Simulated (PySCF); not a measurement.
# C₃H₄Cl₂Si: core binding energies at several levels of theory

Aim: compute the core binding energies of C₃H₄Cl₂Si (`C=C=C[SiH](Cl)Cl`) at several levels, and see how far they spread and what each costs.

Programs: PySCF 2.14.0, with density-fitted response routines of our own. Each step states its level of theory. These are calculated values for one molecule in the gas phase, unless marked as measured. Atoms are numbered from 0 throughout.

## 1. The starting structure

10 atoms, charge 0, multiplicity 1; geometry from: GFN2-xTB. The atoms were then displaced at random by about 0.01 Å, so the start is not that level's minimum.

Bonds of the start (Å): C0–C1 1.31, C1–C2 1.31, C2–Si3 1.84, Si3–Cl4 2.05, Si3–Cl5 2.01, C0–H6 1.09, C0–H7 1.07, C2–H8 1.09, Si3–H9 1.49.

## 2. Optimising the geometry at PBE0-D3(BJ)/def2-SVP

What the job is given:

```
{"job": {"xc": "PBE0", "basis": "def2-SVP", "d3": "d3bj", "grid": 1, "shake": 0.01, "kind": "geom"}, "charge": 0, "multiplicity": 1}
C      2.231020     0.227980     0.220300
C      1.016070    -0.237780     0.348250
C     -0.212890    -0.688450     0.446570
Si    -1.668710     0.168490    -0.282700
Cl    -2.747870    -1.197160    -1.369600
Cl    -1.110320     1.684070    -1.475580
H      2.636420     0.935160     0.937560
H      2.857720    -0.007690    -0.620060
H     -0.361940    -1.603630     1.015050
H     -2.589080     0.698090     0.759160
```

Command:

```console
$ OMP_NUM_THREADS=1 python probes_run.py task.json out
```

One launch serves the whole session: the jobs run in the order shown.

The log of the run:

```text
step   0  E = -1325.64281125  max force = 0.014281
step   1  E = -1325.64431735  max force = 0.006981
step   2  E = -1325.64457387  max force = 0.003948
step   3  E = -1325.64465038  max force = 0.000443
step   4  E = -1325.64465525  max force = 0.000239
optimisation converged
```

It took 35 s on 1 thread of Arm Neoverse V1, shared host; peak memory 0.47 GiB.

Relaxation path:

| step | energy from step 0 (eV) | largest force component (eV/Å) |
| --- | --- | --- |
| 0 | 0.0000 | 0.7344 |
| 1 | -0.0410 | 0.3590 |
| 2 | -0.0480 | 0.2030 |
| 3 | -0.0500 | 0.0228 |
| 4 | -0.0502 | 0.0123 |

Distances of close pairs at the start and the end, largest changes first:

| bond | before (Å) | after (Å) | change (Å) |
| --- | --- | --- | --- |
| Si3–Cl5 | 2.008 | 2.055 | +0.047 |
| C0–H7 | 1.074 | 1.094 | +0.020 |
| C2–Si3 | 1.840 | 1.852 | +0.012 |
| C2–H8 | 1.088 | 1.099 | +0.011 |
| Si3–Cl4 | 2.052 | 2.063 | +0.011 |
| C0–H6 | 1.086 | 1.094 | +0.009 |
| Si3–H9 | 1.488 | 1.483 | -0.004 |
| C0–C1 | 1.307 | 1.306 | -0.002 |

The next job starts from the end point, and lists it.

| at the end point | value |
| --- | --- |
| point group (found at 0.08 Å tolerance) | C1 |
| rotational constants (GHz, main isotopes) | 2.586, 1.223, 0.915 |
| dipole moment (D) | 2.06 |

## 3. Core holes by ΔSCF: SCAN, X2C

What the job is given:

```
{"job": {"kind": "xps"}, "charge": 0, "multiplicity": 1}
C      1.596635     0.456481    -0.052115
C      0.426407    -0.088724     0.143638
C     -0.767669    -0.601609     0.316464
Si    -2.287391     0.186943    -0.389115
Cl    -3.329457    -1.224322    -1.473925
Cl    -1.751188     1.744553    -1.617852
H      1.997066     1.195525     0.648749
H      2.203882     0.188009    -0.922008
H     -0.877914    -1.531346     0.891778
H     -3.212474     0.706222     0.647648
```

Method: delta-SCF UKS SCAN, pcX-2 on the ionised atom, pcseg-1 elsewhere, spin-free X2C.

The log of the run:

```text
ground state, core basis on atom 0 (C), 147 functions
  cycle   1  E = -1329.69112461  |g| = 4.72e-01
  cycle   2  E = -1329.65682817  |g| = 5.73e-01
  cycle   3  E = -1329.75254316  |g| = 1.01e-01
  cycle   4  E = -1329.75499516  |g| = 5.16e-02
  cycle   5  E = -1329.75576226  |g| = 1.32e-02
  cycle   6  E = -1329.75580878  |g| = 2.49e-03
  cycle   7  E = -1329.75581089  |g| = 1.15e-03
  cycle   8  E = -1329.75580907  |g| = 5.33e-04
  cycle   9  E = -1329.75581042  |g| = 1.57e-04
  E(ground) = -1329.80158805 Eh
hole in C 1s of atom 0
  cycle   1  E = -1318.48521669  |g| = 1.51e+00
  cycle   2  E = -1316.47975683  |g| = 2.17e+00
  cycle   3  E = -1318.63253771  |g| = 7.81e-01
  cycle   4  E = -1318.95522838  |g| = 4.70e-01
  cycle   5  E = -1319.05348382  |g| = 1.61e-01
  cycle   6  E = -1319.06560597  |g| = 7.04e-02
  cycle   7  E = -1319.06837025  |g| = 1.72e-02
  cycle   8  E = -1319.06855215  |g| = 7.43e-03
  cycle   9  E = -1319.06860691  |g| = 3.55e-03
  cycle  10  E = -1319.06863220  |g| = 2.48e-03
  cycle  11  E = -1319.06866053  |g| = 1.71e-03
  cycle  12  E = -1319.06867755  |g| = 1.23e-03
  cycle  13  E = -1319.06868901  |g| = 8.24e-04
  cycle  14  E = -1319.06869068  |g| = 3.82e-04
  E(ion) = -1319.11368874 Eh   <S^2> = 0.7882   hole on atom = 1.000   binding energy = 290.833 eV
ground state, core basis on atom 1 (C), 147 functions
  cycle   1  E = -1329.75714047  |g| = 6.19e-02
  cycle   2  E = -1329.75648888  |g| = 5.77e-02
  cycle   3  E = -1329.75695581  |g| = 3.89e-02
  cycle   4  E = -1329.75734917  |g| = 6.06e-03
  cycle   5  E = -1329.75735888  |g| = 9.13e-04
  cycle   6  E = -1329.75735970  |g| = 3.90e-04
  E(ground) = -1329.80403129 Eh
hole in C 1s of atom 1
  cycle   1  E = -1318.45862650  |g| = 1.51e+00
  cycle   2  E = -1312.90413906  |g| = 2.78e+00
  cycle   3  E = -1318.38865109  |g| = 9.07e-01
  cycle   4  E = -1319.00062148  |g| = 3.23e-01
  cycle   5  E = -1318.98736179  |g| = 3.40e-01
  cycle   6  E = -1319.04754093  |g| = 1.21e-01
  cycle   7  E = -1319.05548759  |g| = 2.07e-02
  cycle   8  E = -1319.05607024  |g| = 1.14e-02
  cycle   9  E = -1319.05639224  |g| = 9.59e-03
  cycle  10  E = -1319.05661043  |g| = 6.08e-03
  cycle  11  E = -1319.05673687  |g| = 3.75e-03
  cycle  12  E = -1319.05676232  |g| = 1.36e-03
  cycle  13  E = -1319.05676428  |g| = 6.22e-04
  cycle  14  E = -1319.05676549  |g| = 3.58e-04
  E(ion) = -1319.10161988 Eh   <S^2> = 0.9126   hole on atom = 1.000   binding energy = 291.227 eV
ground state, core basis on atom 2 (C), 147 functions
  cycle   1  E = -1329.75674370  |g| = 6.18e-02
  cycle   2  E = -1329.75609047  |g| = 5.73e-02
  cycle   3  E = -1329.75655707  |g| = 3.86e-02
  cycle   4  E = -1329.75694731  |g| = 5.24e-03
  cycle   5  E = -1329.75695713  |g| = 1.15e-03
  cycle   6  E = -1329.75695864  |g| = 3.61e-04
  E(ground) = -1329.80277193 Eh
hole in C 1s of atom 2
  cycle   1  E = -1318.48526472  |g| = 1.52e+00
  cycle   2  E = -1317.27222367  |g| = 2.06e+00
  cycle   3  E = -1318.85207753  |g| = 6.17e-01
  cycle   4  E = -1318.97287550  |g| = 4.07e-01
  cycle   5  E = -1319.06597348  |g| = 1.30e-01
  cycle   6  E = -1319.07301484  |g| = 4.22e-02
  cycle   7  E = -1319.07404910  |g| = 9.17e-03
  cycle   8  E = -1319.07413192  |g| = 4.58e-03
  cycle   9  E = -1319.07416637  |g| = 3.10e-03
  cycle  10  E = -1319.07419417  |g| = 2.27e-03
  cycle  11  E = -1319.07421780  |g| = 1.73e-03
  cycle  12  E = -1319.07423708  |g| = 1.21e-03
  cycle  13  E = -1319.07424978  |g| = 8.05e-04
  cycle  14  E = -1319.07425305  |g| = 4.15e-04
  E(ion) = -1319.11866042 Eh   <S^2> = 0.7921   hole on atom = 1.000   binding energy = 290.729 eV
ground state, core basis on atom 3 (Si), 158 functions
  cycle   1  E = -1329.85505852  |g| = 2.90e-01
  cycle   2  E = -1329.85426313  |g| = 7.48e-02
  cycle   3  E = -1329.85156053  |g| = 1.17e-01
  cycle   4  E = -1329.85541585  |g| = 2.27e-02
  cycle   5  E = -1329.85554566  |g| = 4.60e-03
  cycle   6  E = -1329.85555201  |g| = 1.07e-03
  cycle   7  E = -1329.85555593  |g| = 2.37e-04
  E(ground) = -1329.85976357 Eh
hole in Si 1s of atom 3
  cycle   1  E = -1260.85002113  |g| = 4.35e+00
  cycle   2  E = -1259.88414877  |g| = 2.63e+00
  cycle   3  E = -1259.78756498  |g| = 1.78e+00
  cycle   4  E = -1261.68250271  |g| = 6.33e-01
  cycle   5  E = -1261.80901795  |g| = 4.32e-01
  cycle   6  E = -1261.91372548  |g| = 1.00e-01
  cycle   7  E = -1261.91679304  |g| = 7.19e-02
  cycle   8  E = -1261.91964042  |g| = 9.61e-03
  cycle   9  E = -1261.91967865  |g| = 5.18e-03
  cycle  10  E = -1261.91969623  |g| = 1.77e-03
  cycle  11  E = -1261.91969903  |g| = 4.94e-04
  E(ion) = -1261.92807634 Eh   <S^2> = 0.7525   hole on atom = 1.000   binding energy = 1848.515 eV
hole in Si 2p of atom 3
  cycle   1  E = -1325.51764425  |g| = 1.25e+00
  cycle   2  E = -1324.67518917  |g| = 1.63e+00
  cycle   3  E = -1325.62384658  |g| = 6.00e-01
  cycle   4  E = -1325.82254778  |g| = 2.40e-01
  cycle   5  E = -1325.84669659  |g| = 1.27e-01
  cycle   6  E = -1325.85579017  |g| = 2.62e-02
  cycle   7  E = -1325.85607077  |g| = 1.64e-02
  cycle   8  E = -1325.85621061  |g| = 3.24e-03
  cycle   9  E = -1325.85621600  |g| = 1.34e-03
  cycle  10  E = -1325.85621648  |g| = 6.19e-04
  cycle  11  E = -1325.85621756  |g| = 4.01e-04
  E(ion) = -1325.86828131 Eh   <S^2> = 0.7521   hole on atom = 1.003   binding energy = 108.614 eV
  2p3/2 = 108.457 eV   2p1/2 = 109.086 eV
ground state, core basis on atom 4 (Cl), 158 functions
  cycle   1  E = -1329.93983878  |g| = 4.85e-01
  cycle   2  E = -1329.93984822  |g| = 5.14e-02
  cycle   3  E = -1329.93937088  |g| = 5.74e-02
  cycle   4  E = -1329.94018107  |g| = 2.03e-02
  cycle   5  E = -1329.94028799  |g| = 6.74e-03
  cycle   6  E = -1329.94030071  |g| = 8.39e-04
  cycle   7  E = -1329.94030223  |g| = 1.44e-04
  E(ground) = -1329.96912853 Eh
hole in Cl 1s of atom 4
  cycle   1  E = -1224.73211163  |g| = 5.47e+00
  cycle   2  E = -1224.12334341  |g| = 2.45e+00
  cycle   3  E = -1216.35539078  |g| = 2.72e+00
  cycle   4  E = -1225.83999632  |g| = 4.67e-01
  cycle   5  E = -1225.71293053  |g| = 6.56e-01
  cycle   6  E = -1225.97533310  |g| = 1.07e-01
  cycle   7  E = -1225.98098714  |g| = 4.96e-02
  cycle   8  E = -1225.98224604  |g| = 1.09e-02
  cycle   9  E = -1225.98230007  |g| = 5.33e-03
  cycle  10  E = -1225.98231586  |g| = 2.11e-03
  cycle  11  E = -1225.98231762  |g| = 8.56e-04
  cycle  12  E = -1225.98231807  |g| = 1.66e-04
  E(ion) = -1226.01913358 Eh   <S^2> = 0.7520   hole on atom = 1.000   binding energy = 2828.623 eV
hole in Cl 2p of atom 4
  cycle   1  E = -1321.86837928  |g| = 1.70e+00
  cycle   2  E = -1320.94004409  |g| = 1.66e+00
  cycle   3  E = -1321.76899437  |g| = 9.27e-01
  cycle   4  E = -1322.28201910  |g| = 3.13e-01
  cycle   5  E = -1322.31588289  |g| = 1.94e-01
  cycle   6  E = -1322.33631130  |g| = 5.89e-02
  cycle   7  E = -1322.33779292  |g| = 3.22e-02
  cycle   8  E = -1322.33834071  |g| = 5.61e-03
  cycle   9  E = -1322.33835722  |g| = 1.54e-03
  cycle  10  E = -1322.33835805  |g| = 4.59e-04
  E(ion) = -1322.37619101 Eh   <S^2> = 0.7519   hole on atom = 1.001   binding energy = 206.614 eV
  2p3/2 = 206.031 eV   2p1/2 = 207.684 eV
```

Run time: 44 s. Hardware: 1 thread of Arm Neoverse V1, shared host; peak memory 0.62 GiB.

The holes in one table. −ε is the ground-state orbital energy:

| hole | stands for | environment | ΔSCF (eV; 2p as the shell's mean) | −ε (eV) | ⟨S²⟩ |
| --- | --- | --- | --- | --- | --- |
| C1s on C0 | C0 | terminal carbon of a cumulated C=C=C unit | 290.83 | 274.3 | 0.788 |
| C1s on C1 | C1 | central carbon of an allene | 291.23 (doubtful) | 275.1 | 0.913 |
| C1s on C2 | C2 | terminal carbon of a cumulated C=C=C unit | 290.73 | 274.4 | 0.792 |
| Si1s on Si3 | Si3 | silicon bonded to C, 2 Cl, H | 1848.52 | 1795.5 | 0.752 |
| Si2p on Si3 | Si3 | silicon bonded to C, 2 Cl, H | 108.67 | 98.2 | 0.752 |
| Cl1s on Cl4 | Cl4, Cl5 | chlorine bonded to Si | 2828.62 | 2763.8 | 0.752 |
| Cl2p on Cl4 | Cl4, Cl5 | chlorine bonded to Si | 206.58 | 193.6 | 0.752 |

Each hole run stands for the others of its class of like atoms.

Doubtful: the ion did not converge, its hole moved, or its ⟨S²⟩ is well above 0.75.

With the spin-orbit splitting: Si3 2p3/2 108.46, 2p1/2 109.09 eV; Cl4 2p3/2 206.03, 2p1/2 207.68 eV. The table gives each 2p level as the mean over the whole 2p shell (two parts 2p3/2, one part 2p1/2), which differs a little from the single hole in the log.

## 4. X-ray photoelectron lines: B3LYP, X2C

The job, as its differences from that of step 3:

```diff
@@ -1,2 +1,2 @@
-{"job": {"kind": "xps"}, "charge": 0, "multiplicity": 1}
+{"job": {"kind": "xps", "xc": "B3LYP"}, "charge": 0, "multiplicity": 1}
 C      1.596635     0.456481    -0.052115
```

Level: delta-SCF UKS B3LYP, pcX-2 on the ionised atom, pcseg-1 elsewhere, spin-free X2C.

The log of the run:

```text
ground state, core basis on atom 0 (C), 147 functions
  cycle   1  E = -1329.72720952  |g| = 4.43e-01
  cycle   2  E = -1329.70178177  |g| = 5.32e-01
  cycle   3  E = -1329.78316525  |g| = 8.26e-02
  cycle   4  E = -1329.78486739  |g| = 3.66e-02
  cycle   5  E = -1329.78522312  |g| = 8.29e-03
  cycle   6  E = -1329.78523919  |g| = 1.62e-03
  cycle   7  E = -1329.78524085  |g| = 8.20e-04
  cycle   8  E = -1329.78524125  |g| = 2.05e-04
  E(ground) = -1329.78484888 Eh
hole in C 1s of atom 0
  cycle   1  E = -1318.51815371  |g| = 1.51e+00
  cycle   2  E = -1317.42429830  |g| = 1.96e+00
  cycle   3  E = -1318.89955257  |g| = 5.66e-01
  cycle   4  E = -1318.99857894  |g| = 4.27e-01
  cycle   5  E = -1319.08996276  |g| = 7.40e-02
  cycle   6  E = -1319.09247821  |g| = 2.61e-02
  cycle   7  E = -1319.09289029  |g| = 6.00e-03
  cycle   8  E = -1319.09291660  |g| = 2.68e-03
  cycle   9  E = -1319.09292432  |g| = 1.16e-03
  cycle  10  E = -1319.09292647  |g| = 6.56e-04
  cycle  11  E = -1319.09292795  |g| = 2.06e-04
  E(ion) = -1319.09252886 Eh   <S^2> = 0.7652   hole on atom = 1.000   binding energy = 290.953 eV
ground state, core basis on atom 1 (C), 147 functions
  cycle   1  E = -1329.78717458  |g| = 4.53e-02
  cycle   2  E = -1329.78694220  |g| = 3.66e-02
  cycle   3  E = -1329.78713758  |g| = 2.39e-02
  cycle   4  E = -1329.78728072  |g| = 1.88e-03
  cycle   5  E = -1329.78728335  |g| = 1.94e-04
  E(ground) = -1329.78692178 Eh
hole in C 1s of atom 1
  cycle   1  E = -1318.49433230  |g| = 1.52e+00
  cycle   2  E = -1313.75618190  |g| = 2.87e+00
  cycle   3  E = -1318.71150529  |g| = 7.00e-01
  cycle   4  E = -1319.01938847  |g| = 3.44e-01
  cycle   5  E = -1319.06819424  |g| = 1.55e-01
  cycle   6  E = -1319.07827489  |g| = 4.84e-02
  cycle   7  E = -1319.07952291  |g| = 1.82e-02
  cycle   8  E = -1319.07977617  |g| = 5.70e-03
  cycle   9  E = -1319.07983067  |g| = 3.32e-03
  cycle  10  E = -1319.07986924  |g| = 1.99e-03
  cycle  11  E = -1319.07988621  |g| = 9.51e-04
  cycle  12  E = -1319.07988812  |g| = 1.69e-04
  E(ion) = -1319.07955698 Eh   <S^2> = 0.7984   hole on atom = 1.000   binding energy = 291.362 eV
ground state, core basis on atom 2 (C), 147 functions
  cycle   1  E = -1329.78594410  |g| = 4.39e-02
  cycle   2  E = -1329.78575090  |g| = 3.28e-02
  cycle   3  E = -1329.78586219  |g| = 2.50e-02
  cycle   4  E = -1329.78602772  |g| = 2.34e-03
  cycle   5  E = -1329.78602894  |g| = 4.21e-04
  E(ground) = -1329.78556932 Eh
hole in C 1s of atom 2
  cycle   1  E = -1318.51912282  |g| = 1.52e+00
  cycle   2  E = -1317.60443852  |g| = 1.95e+00
  cycle   3  E = -1318.98329722  |g| = 4.66e-01
  cycle   4  E = -1319.04791326  |g| = 3.02e-01
  cycle   5  E = -1319.09732818  |g| = 7.94e-02
  cycle   6  E = -1319.09997283  |g| = 2.11e-02
  cycle   7  E = -1319.10023773  |g| = 3.60e-03
  cycle   8  E = -1319.10025110  |g| = 1.95e-03
  cycle   9  E = -1319.10025584  |g| = 9.26e-04
  cycle  10  E = -1319.10025864  |g| = 4.36e-04
  E(ion) = -1319.09982553 Eh   <S^2> = 0.7655   hole on atom = 1.000   binding energy = 290.774 eV
ground state, core basis on atom 3 (Si), 158 functions
  cycle   1  E = -1329.85637484  |g| = 1.68e-01
  cycle   2  E = -1329.85631893  |g| = 5.32e-02
  cycle   3  E = -1329.85640861  |g| = 3.98e-02
  cycle   4  E = -1329.85678572  |g| = 9.52e-03
  cycle   5  E = -1329.85681055  |g| = 3.06e-03
  cycle   6  E = -1329.85680992  |g| = 1.82e-04
  E(ground) = -1329.85642635 Eh
hole in Si 1s of atom 3
  cycle   1  E = -1260.88849639  |g| = 4.39e+00
  cycle   2  E = -1260.45138218  |g| = 2.41e+00
  cycle   3  E = -1260.89627095  |g| = 1.30e+00
  cycle   4  E = -1261.82542157  |g| = 5.10e-01
  cycle   5  E = -1261.94020328  |g| = 2.58e-01
  cycle   6  E = -1261.97503718  |g| = 5.15e-02
  cycle   7  E = -1261.97609906  |g| = 2.90e-02
  cycle   8  E = -1261.97652823  |g| = 4.09e-03
  cycle   9  E = -1261.97653605  |g| = 1.18e-03
  cycle  10  E = -1261.97653687  |g| = 4.02e-04
  E(ion) = -1261.97610890 Eh   <S^2> = 0.7518   hole on atom = 1.000   binding energy = 1847.118 eV
hole in Si 2p of atom 3
  cycle   1  E = -1325.52554681  |g| = 1.24e+00
  cycle   2  E = -1325.03229195  |g| = 1.43e+00
  cycle   3  E = -1325.73803950  |g| = 4.57e-01
  cycle   4  E = -1325.85367144  |g| = 1.53e-01
  cycle   5  E = -1325.86327419  |g| = 8.07e-02
  cycle   6  E = -1325.86677908  |g| = 1.09e-02
  cycle   7  E = -1325.86683498  |g| = 5.35e-03
  cycle   8  E = -1325.86684915  |g| = 9.68e-04
  cycle   9  E = -1325.86685071  |g| = 3.98e-04
  E(ion) = -1325.86641032 Eh   <S^2> = 0.7523   hole on atom = 1.002   binding energy = 108.574 eV
  2p3/2 = 108.429 eV   2p1/2 = 109.056 eV
ground state, core basis on atom 4 (Cl), 158 functions
  cycle   1  E = -1329.96807057  |g| = 2.63e-01
  cycle   2  E = -1329.96817163  |g| = 4.39e-02
  cycle   3  E = -1329.96811825  |g| = 3.50e-02
  cycle   4  E = -1329.96839506  |g| = 1.25e-02
  cycle   5  E = -1329.96843579  |g| = 3.45e-03
  cycle   6  E = -1329.96843823  |g| = 3.65e-04
  E(ground) = -1329.96803417 Eh
hole in Cl 1s of atom 4
  cycle   1  E = -1224.85450507  |g| = 5.52e+00
  cycle   2  E = -1225.23110235  |g| = 2.18e+00
  cycle   3  E = -1225.75188150  |g| = 8.31e-01
  cycle   4  E = -1226.01516388  |g| = 3.91e-01
  cycle   5  E = -1226.09267248  |g| = 1.71e-01
  cycle   6  E = -1226.10766343  |g| = 3.29e-02
  cycle   7  E = -1226.10813560  |g| = 1.67e-02
  cycle   8  E = -1226.10827430  |g| = 6.00e-03
  cycle   9  E = -1226.10829139  |g| = 8.44e-04
  cycle  10  E = -1226.10829176  |g| = 2.58e-04
  E(ion) = -1226.10788592 Eh   <S^2> = 0.7512   hole on atom = 1.000   binding energy = 2826.179 eV
hole in Cl 2p of atom 4
  cycle   1  E = -1321.92068246  |g| = 1.66e+00
  cycle   2  E = -1321.90050390  |g| = 1.25e+00
  cycle   3  E = -1322.32632030  |g| = 3.06e-01
  cycle   4  E = -1322.36905608  |g| = 1.81e-01
  cycle   5  E = -1322.38661116  |g| = 5.85e-02
  cycle   6  E = -1322.38832379  |g| = 1.51e-02
  cycle   7  E = -1322.38843512  |g| = 4.68e-03
  cycle   8  E = -1322.38844567  |g| = 1.77e-03
  cycle   9  E = -1322.38844785  |g| = 4.79e-04
  E(ion) = -1322.38804264 Eh   <S^2> = 0.7520   hole on atom = 1.001   binding energy = 206.262 eV
  2p3/2 = 205.619 eV   2p1/2 = 207.269 eV
```

Run time: 63 s. Hardware: 1 thread of Arm Neoverse V1, shared host; peak memory 0.67 GiB.

The holes in one table. −ε is the ground-state orbital energy:

| hole | stands for | environment | ΔSCF (eV; 2p as the shell's mean) | −ε (eV) | ⟨S²⟩ |
| --- | --- | --- | --- | --- | --- |
| C1s on C0 | C0 | terminal carbon of a cumulated C=C=C unit | 290.95 | 277.7 | 0.765 |
| C1s on C1 | C1 | central carbon of an allene | 291.36 | 278.4 | 0.798 |
| C1s on C2 | C2 | terminal carbon of a cumulated C=C=C unit | 290.77 | 277.7 | 0.765 |
| Si1s on Si3 | Si3 | silicon bonded to C, 2 Cl, H | 1847.12 | 1805.1 | 0.752 |
| Si2p on Si3 | Si3 | silicon bonded to C, 2 Cl, H | 108.64 | 100.8 | 0.752 |
| Cl1s on Cl4 | Cl4, Cl5 | chlorine bonded to Si | 2826.18 | 2772.2 | 0.751 |
| Cl2p on Cl4 | Cl4, Cl5 | chlorine bonded to Si | 206.17 | 196.3 | 0.752 |

Each hole run stands for the others of its class of like atoms.

With the spin-orbit splitting: Si3 2p3/2 108.43, 2p1/2 109.06 eV; Cl4 2p3/2 205.62, 2p1/2 207.27 eV. The table gives each 2p level as the mean over the whole 2p shell (two parts 2p3/2, one part 2p1/2), which differs a little from the single hole in the log.

(Continued in part 2 of 4.)
